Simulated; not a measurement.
# CH3BN2: atomisation energy in Python

How much energy holds CH3BN2 together? Aim: an atomisation energy, for CH3BN2, run from a script. SMILES: BN=C=N.

All numbers are computed with an electronic-structure code, driven from Python. Level of theory: MP2/def2-TZVPP.

## (1) The structure

Bond lengths: B1–N2 1.477 Å, N2–C3 1.248 Å, C3–N4 1.348 Å, B1–H5 1.179 Å, B1–H6 1.251 Å, N4–H7 1.000 Å. Angles: B1–N2–C3 119.0°, N2–B1–H5 125.1°, N2–B1–H6 119.5°, H5–B1–H6 115.3°, N2–C3–N4 175.8°, C3–N4–H7 121.3°.

The script holds or builds the structure itself.

## (2) The script

Input file tae_ch3bn2.py:

```python
"""Energy to split CH3BN2 into its atoms."""

from collections import Counter

import dft as az


def energy(molecule, charge=0, unpaired=0):
    calc = (
        molecule.calculation()
        .basis(gaussian="def2-TZVPP")
        .correlation("MP2")
    )
    if charge:
        calc = calc.charge(charge)
    if unpaired:
        calc = calc.spin("collinear", total=unpaired)
    report = calc.run(threads=1).report
    if report["published_state_doubts"]:
        print("  doubts:", report["published_state_doubts"])
    return report["free_energy_ev"]


def main() -> None:
    mol = (
        az.Crystal.molecule()
        .atom("B", [-0.7937, 1.0878, 0.1369])
        .atom("N", [-0.8289, -0.3496, 0.4759])
        .atom("C", [0.1379, -1.0715, 0.1556])
        .atom("N", [1.2401, -1.7884, -0.1413])
        .atom("H", [0.0729, 1.6222, -0.4572])
        .atom("H", [-1.7756, 1.8105, 0.4164])
        .atom("H", [2.0088, -1.3789, -0.6319])
    )

    # unpaired electrons of the ground-state atoms
    unpaired = {"B": 1, "N": 3, "C": 2, "H": 1}
    counts = Counter(site.symbol for site in mol.cartesian_sites)
    atom_energy = {s: energy(az.Crystal.molecule().atom(s, (0, 0, 0)), 0, unpaired[s]) for s in counts}
    whole = energy(mol, 0, 0)
    for s, e in atom_energy.items():
        print(f"{s:2s} x{counts[s]}  {e:14.5f} eV")
    print(f"CH3BN2: {whole:.5f} eV")
    split = sum(counts[s] * e for s, e in atom_energy.items()) - whole
    print(f"atomisation energy (no zero-point term): {23.060548 * split:.1f} kcal/mol, {split / sum(counts.values()):.3f} eV an atom")


if __name__ == "__main__":
    main()
```

## (3) The input behind the calls

The package turns the script's settings into the engine's input (first run):

```yaml
crystal:
  periodic: [false, false, false]
  atoms:
    - { symbol: B, position_ang: [0.0, 0.0, 0.0] }
basis:
  gaussian:
    orbitals: def2-TZVPP
magnetization:
  spin_polarized: true
  initial_magnetization: 1.0
correlation:
  method: mp2
```

## (4) Running it

The run is started by

```sh
python tae_ch3bn2.py
```

The program printed:

```text
B  x1      -668.74255 eV
N  x2     -1482.95560 eV
C  x1     -1027.46354 eV
H  x3       -13.60052 eV
CH3BN2: -4731.02722 eV
atomisation energy (no zero-point term): 648.2 kcal/mol, 4.015 eV an atom
```

It took 3.1 s on 1 thread of Arm Neoverse V2, shared host; peak memory 0.31 GiB.

## (5) Inputs of later runs

The engine's inputs for some of the other runs:

Run 2, against run 1:

```diff
@@ -4 +4 @@
-    - { symbol: B, position_ang: [0.0, 0.0, 0.0] }
+    - { symbol: "N", position_ang: [0.0, 0.0, 0.0] }
@@ -10 +10 @@
-  initial_magnetization: 1.0
+  initial_magnetization: 3.0
```

Run 4, against run 1:

```diff
@@ -4 +4 @@
-    - { symbol: B, position_ang: [0.0, 0.0, 0.0] }
+    - { symbol: H, position_ang: [0.0, 0.0, 0.0] }
```

Run 5, against run 1:

```diff
@@ -4 +4,7 @@
-    - { symbol: B, position_ang: [0.0, 0.0, 0.0] }
+    - { symbol: B, position_ang: [-0.7937, 1.0878, 0.1369] }
+    - { symbol: "N", position_ang: [-0.8289, -0.3496, 0.4759] }
+    - { symbol: C, position_ang: [0.1379, -1.0715, 0.1556] }
+    - { symbol: "N", position_ang: [1.2401, -1.7884, -0.1413] }
+    - { symbol: H, position_ang: [0.0729, 1.6222, -0.4572] }
+    - { symbol: H, position_ang: [-1.7756, 1.8105, 0.4164] }
+    - { symbol: H, position_ang: [2.0088, -1.3789, -0.6319] }
@@ -8,3 +13,0 @@
-magnetization:
-  spin_polarized: true
-  initial_magnetization: 1.0
```

## (6) The engine's runs

From the records of these 5 runs:

| run | system | unpaired or total moment | energy (eV) | <S²> | iterations in all | CPU time (s) |
| --- | --- | --- | --- | --- | --- | --- |
| 1 | B | 1 | -668.7425 | 0.76 | 41 | 0.08 |
| 2 | N | 3 | -1482.9556 | 3.76 | 10 | 0.04 |
| 3 | C | 2 | -1027.4635 | 2.01 | 31 | 0.06 |
| 4 | H | 1 | -13.6005 | 0.75 | 10 | 0.01 |
| 5 | CH3BN2 | not set | -4731.0272 | 0.00 | 12 | 2.5 |

Totals carry meaning only in balanced differences at one level of theory.

## (7) What came out

```
                         quantity           value
atomisation energy, no zero point  648.2 kcal/mol
                    runs compared               5
```

**Reading.** Zero-point motion and spin-orbit terms of the atoms are left out, and both would lower it. 648.2 kcal/mol from the electronic energies, without the zero-point term. The geometry is a force-field or estimated start, not a minimum of this method, and the basis set is short of its limit. All parts are taken at fixed geometry, without zero-point energy.
